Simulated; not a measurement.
# Ge3P2: a trial structure relaxed

Aim: relax a trial structure of Ge3P2 and see where it ends.

Computed with an electronic-structure code (DFT PBE, scalar-relativistic, plane waves, PAW, unless a step's input says otherwise).

### 1 Starting point

Symmetry: P-4m2, No. 115, tetragonal system. The conventional cell has a = 3.842 Å, b = 3.842 Å, c = 5.433 Å, α = 90.00°, β = 90.00°, γ = 90.00°. Ge (site symmetry -4m2) is surrounded by 4 P at 2.35 Å. P (site symmetry 2mm) is surrounded by 6 Ge at 2.35 Å.

Structure file:

```xyz
5
Lattice="3.8420 0.0000 0.0000 0.0000 3.8420 0.0000 0.0000 0.0000 5.4333" Properties=species:S:1:pos:R:3 pbc="T T T"
Ge    0.0000    0.0000    0.0000
Ge    1.9210    1.9210    2.7167
Ge    0.0000    0.0000    2.7167
P     1.9210    0.0000    4.0750
P     0.0000    1.9210    1.3583
```

Recipe of the guess: ordered vacancies on the cation sites of antifluorite (P-4m2, No. 115). The dimensions are guesses.

### 2 A first look at the guess

The input, input.yaml:

```yaml
crystal:
  lattice:
    - [3.84195673, 0.0, 0.0]
    - [0.0, 3.84195673, 0.0]
    - [0.0, 0.0, 5.43334731]
  atoms:
    - { symbol: Ge, position: [0.0, 0.0, 0.0] }
    - { symbol: Ge, position: [0.5, 0.5, 0.5] }
    - { symbol: Ge, position: [0.0, 0.0, 0.5] }
    - { symbol: P, position: [0.5, 0.0, 0.75] }
    - { symbol: P, position: [0.0, 0.5, 0.25] }
basis:
  ecutwfc: 420
kpoints:
  mp_grid: { grid: [4, 4, 4] }
hamiltonian:
  xc: pbe
scf:
  occupations: { method: gaussian, width: 0.1 }
  lower_state_search: "off"
output:
  forces: true
  stress: true
  eigenvalues: true
```

Launch:

```
dft run input.yaml --threads 1 --pin off --max-ram 2048MiB --backend cpu --events-out ev --progress --plain --runs-dir out
```

The program printed (excerpt; [...] marks lines left out):

```text
Warning: RAYON_NUM_THREADS=1 ignored (pool sized by the plan → 1); use --threads N
[...]
Pseudopotentials: kind: paw
Pseudopotential: Ge, paw, valence charge 14, recommended cutoff 420 eV (normal), Ge.paw
Pseudopotential: P, paw, valence charge 5, recommended cutoff 420 eV (normal), P.paw
Functional definition: PBE
[...]
Crystal: 5 atoms, lattice volume = 80.200 Å³
Basis set: ecut = 420 eV, 1539 PW (Γ), exchange–correlation on 54×54×80 points (8 copies of the dense FFT grid, shifted against one another)
Bands: 32, of which v1, the nominal top of the filled ones, is band 26 counted from 1 (25 counted from 0)
Symmetry: 8 space group operations
Space group: P-4m2 (ITA 115), of the structure as read, at distance tolerance 4.3e-5 Å
[...]
SCF converged after 9 iterations
Free energy (F): -14391.324060 eV
[...]
E sigma→0 (E₀):  -14391.313738 eV
Entropy (-TS):   -0.020644 eV (-4.129 meV/atom)
Fermi energy:    12.459265 eV
[...]
--- Forces (eV/Å), atoms counted from 1 ---
  atom   1  Ge     0.00000000     0.00000000     0.00000000
  atom   2  Ge     0.00000000     0.00000000     0.00000000
  atom   3  Ge    -0.00000000     0.00000000     0.00000000
  atom   4  P     -0.00000000     0.00000000     1.65730688
  atom   5  P      0.00000000     0.00000000    -1.65730688
[...]
--- Stress (GPa, compression-positive) ---
       34.840009       0.000000      -0.000000
        0.000000      34.840009       0.000000
       -0.000000       0.000000      35.005098
  P = ⅓ Tr σ = 34.8950 GPa (348.950 kbar)
--- Band table (eV; the first three rows and the last of 18) ---
[...]
```

It took 3.8 s on 1 thread of Intel Xeon Platinum 8488C (Sapphire Rapids), shared host; peak memory 0.34 GiB.

Read-out: pressure 34.9 GPa, largest force 1.66 eV/Å, gap on this mesh none (metal). A guess like this is first relaxed loosely on the coarse mesh.

[end of part 1 of 3]
